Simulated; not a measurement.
# Ta5C: one candidate of a structure search, part 2 of 2

Aim: relax a trial structure of Ta5C and see where it ends.

DFT PBE, scalar-relativistic, plane waves, PAW. The steps go on from the part before.

### 4 Full relaxation

The end of the coarse run is made exact in the group found at a tolerance of 0.06 Å and reduced to its primitive cell.

input.yaml reads:

```yaml
crystal:
  lattice:
    - [3.8078804239, 0.0, 0.0]
    - [0.0, 3.8078804239, 0.0]
    - [0.0, 0.0, 7.5314195176]
  atoms:
    - { symbol: Ta, position: [0.5, 0.5, 0.0] }
    - { symbol: Ta, position: [0.0, 0.5, 0.6933764533] }
    - { symbol: Ta, position: [0.5, 0.0, 0.6933764533] }
    - { symbol: Ta, position: [0.0, 0.5, 0.3066235467] }
    - { symbol: Ta, position: [0.5, 0.0, 0.3066235467] }
    - { symbol: C, position: [0.5, 0.5, 0.5] }
basis:
  ecutwfc: 420
kpoints:
  mp_grid: { grid: [10, 10, 6] }
hamiltonian:
  xc: pbe
scf:
  occupations: { method: gaussian, width: 0.1 }
output:
  forces: true
  stress: true
  eigenvalues: true
relax:
  adjacent_minimum: "off"
  f_tol: 0.01
  max_steps: 80
  cell: { stress_tol: 0.05 }
```

Run with:

```bash
$ dft run input.yaml --threads 1 --pin off --max-ram 2560MiB --backend cpu --events-out ev --progress --plain --runs-dir out
```

Log, cut to the lines that bear on the results:

```text
Warning: RAYON_NUM_THREADS=1 ignored (pool sized by the plan → 1); use --threads N
[...]
Pseudopotentials: kind: paw
Pseudopotential: Ta, paw, valence charge 13, recommended cutoff 420 eV (normal), Ta.paw
Pseudopotential: C, paw, valence charge 4, recommended cutoff 420 eV (normal), C.paw
Functional definition: PBE
[...]
Crystal: 6 atoms, lattice volume = 109.205 Å³
Basis set: ecut = 420 eV, 2113 PW (Γ), exchange–correlation on 54×54×108 points (8 copies of the dense FFT grid, shifted against one another)
Bands: 42, of which v1, the nominal top of the filled ones, is band 35 counted from 1 (34 counted from 0)
Symmetry: 16 space group operations
Space group: P4/mmm (ITA 123), of the structure as read, at distance tolerance 4.8e-5 Å
k-points: 84 of 600
[...]
SCF iter   1: F=—  HF=-49907.536704 eV  |F-HF|=—  |Δ(HF+E_count)|=         —  Δρ=8.83e-3  dr2=2.24e-1  ethr=1.77e-3  ⟨swp⟩=5.9  Hψ=14098  notcnv=0
[...]
        0.008224       0.000000       0.000000
        0.000000       0.008224       0.000000
        0.000000       0.000000       0.004634
  P = ⅓ Tr σ = 0.0070 GPa (0.070 kbar)
--- Band table (eV; the first three rows and the last of 84) ---
[...]
--- Relaxed structure (4 steps of the walk, 3 accepted, 1 SCFs on fresh bases) ---
  F+E_penalty+E_count = -49907.51955188 eV   max|allowed force component| = 3.135e-4 eV/Å   (the final SCF, on the basis selected at the relaxed cell)
  cell:  # Å, volume = 109.1921 Å³
    - [3.818366698708833, 1.534296542967557e-34, 0.0]
    - [1.534296542967557e-34, 3.818366698708833, 0.0]
    - [0.0, 0.0, 7.489210323011583]
  atoms:
    - { symbol: Ta, position: [0.5, 0.5, 3.598930354204335e-21] }
    - { symbol: Ta, position: [6.379809030902083e-38, 0.5, 0.6934779807422119] }
    - { symbol: Ta, position: [0.5, 3.2928046611107696e-38, 0.6934779807422119] }
    - { symbol: Ta, position: [6.379809030902083e-38, 0.5, 0.3065220192577882] }
    - { symbol: Ta, position: [0.5, 3.2928046611107696e-38, 0.3065220192577882] }
    - { symbol: C, position: [0.5, 0.5, 0.5] }
```

Wall time 4 min (1 thread of Intel Xeon at 2.50GHz (Skylake/Cascade Lake), shared host); peak memory 0.58 GiB.

The steps of the relaxation:

| step | E - E(step 1) (eV/cell) | largest force component (eV/Å) | pressure (GPa) | volume (Å³) |
| --- | --- | --- | --- | --- |
| 1 | 0.0000 | 0.0336 | 0.09 | 109.21 |
| 2 | 0.0001 | 0.1019 | -0.08 | 109.26 |
| 3 | -0.0028 | 0.0022 | 0.02 | 109.20 |
| 4 | -0.0028 | 0.0003 | 0.01 | 109.19 |
| 5 | -0.0028 | 0.0003 | 0.01 | 109.19 |

Step 1 is the start. Step 5 repeats the geometry before it on a plane-wave basis chosen anew for that cell, so its energy need not be comparable with the rows above. Step 2 was tried and not accepted.

|  | before | after | change |
| --- | --- | --- | --- |
| a (Å) | 3.808 | 3.818 | +0.3 % |
| b (Å) | 3.808 | 3.818 | +0.3 % |
| c (Å) | 7.531 | 7.489 | -0.6 % |
| volume (Å³/atom) | 18.20 | 18.20 | 0.0 % |
| shortest distance (Å) | 2.397 | 2.397 | 0.0 % |
| space group (0.01 Å) | P4/mmm | P4/mmm | same |

Forces and stress were held to the start's 16 operations: a distortion of lower symmetry was not tested.

### 5 Changed: occupations.method tetrahedron_uncorrected, width left out

input.yaml reads:

```yaml
crystal:
  lattice:
    - [3.8183666987, 0.0, 0.0]
    - [0.0, 3.8183666987, 0.0]
    - [0.0, 0.0, 7.489210323]
  atoms:
    - { symbol: Ta, position: [0.5, 0.5, 0.0] }
    - { symbol: Ta, position: [0.0, 0.5, 0.6934779807] }
    - { symbol: Ta, position: [0.5, 0.0, 0.6934779807] }
    - { symbol: Ta, position: [0.0, 0.5, 0.3065220193] }
    - { symbol: Ta, position: [0.5, 0.0, 0.3065220193] }
    - { symbol: C, position: [0.5, 0.5, 0.5] }
basis:
  ecutwfc: 420
kpoints:
  mp_grid: { grid: [10, 10, 6] }
hamiltonian:
  xc: pbe
scf:
  occupations: { method: tetrahedron_uncorrected }
output:
  forces: true
  eigenvalues: true
  stress: true
```

Run with:

```bash
$ dft run input.yaml --threads 1 --pin off --max-ram 2560MiB --backend cpu --events-out ev --progress --plain --runs-dir out
```

Log, cut to the lines that bear on the results:

```text
Warning: RAYON_NUM_THREADS=1 ignored (pool sized by the plan → 1); use --threads N
[...]
[... 4 set-up lines as earlier in the session ...]
[...]
Crystal: 6 atoms, lattice volume = 109.192 Å³
Basis set: ecut = 420 eV, 2113 PW (Γ), exchange–correlation on 54×54×108 points (8 copies of the dense FFT grid, shifted against one another)
Bands: 42, of which v1, the nominal top of the filled ones, is band 35 counted from 1 (34 counted from 0)
[... 2 set-up lines as earlier in the session ...]
k-points: 84 of 600
[...]
SCF iter   1: F=—  HF=-49907.481316 eV  |F-HF|=—  |Δ(HF+E_count)|=         —  Δρ=8.68e-3  dr2=2.07e-1  ethr=1.77e-3  ⟨swp⟩=6.5  Hψ=14229  notcnv=0
[...]
SCF iter   8: F=-49907.463319 eV  HF=-49907.463319 eV  |F-HF|=2.54e-8  |Δ(HF+E_count)|=   1.52e-7  Δρ=3.94e-6  dr2=4.53e-8  ethr=1.45e-10  ⟨swp⟩=8.0  Hψ=13104  notcnv=0
[...]
SCF converged after 8 iterations
Free energy (F): -49907.463319 eV
[...]
E sigma→0 (E₀):  -49907.463319 eV
Entropy (-TS):   -0.000748 eV (-0.125 meV/atom)
Fermi energy:    16.023512 eV
[...]
--- Forces (eV/Å), atoms counted from 1 ---
  atom   1  Ta     0.00000000    -0.00000000     0.00000000
  atom   2  Ta     0.00000000     0.00000000    -0.00532203
  atom   3  Ta     0.00000000     0.00000000    -0.00532203
  atom   4  Ta     0.00000000     0.00000000     0.00532203
  atom   5  Ta     0.00000000     0.00000000     0.00532203
  atom   6  C      0.00000000     0.00000000     0.00000000
[...]
--- Stress (GPa, compression-positive) ---
       -0.153494       0.000000       0.000000
        0.000000      -0.153494       0.000000
        0.000000       0.000000       0.304956
  P = ⅓ Tr σ = -0.0007 GPa (-0.007 kbar)
--- Band table (eV; the first three rows and the last of 84) ---
[...]
```

It took 37 s on 1 thread of Intel Xeon at 2.50GHz (Skylake/Cascade Lake), shared host; peak memory 0.54 GiB.

| run | ending | energy change | pressure (GPa) | gap (eV) | force (eV/Å) | cycles | time |
| --- | --- | --- | --- | --- | --- | --- | --- |
| step 4 | converged | 0 | 0.0 | 0.00 | 0.00 | - | 4 min |
| variant | converged | +6.7 meV/atom (σ→0) | 0.0 | 0.00 | 0.01 | 8 | 37 s |

Changing the smearing moves the energy by +6.7 meV/atom (σ→0 values).

### 6 Outcome

What follows sums up all 2 parts. Changes of volume or cell count from the first structure of part 1.

| quantity | value |
| --- | --- |
| symmetry at the end (tolerance 0.05 Å) | space group P4/mmm (No. 123) |
| conventional cell | a = 3.818 Å, b = 3.818 Å, c = 7.489 Å, α = 90.00°, β = 90.00°, γ = 90.00° |
| volume | 18.20 Å³/atom |
| energy over the elements | +0.78 eV/atom |
| gap on the mesh | none (metal) |

What this shows: The space group P4/mmm (No. 123) is kept, and the volume per atom shrinks by 1.5 % from the first guess. The formation energy is positive, so the separate elements lie lower. No finished test with a distortion of lower symmetry is shown, so the end may be a saddle point. Spin-orbit coupling is left out for Ta.
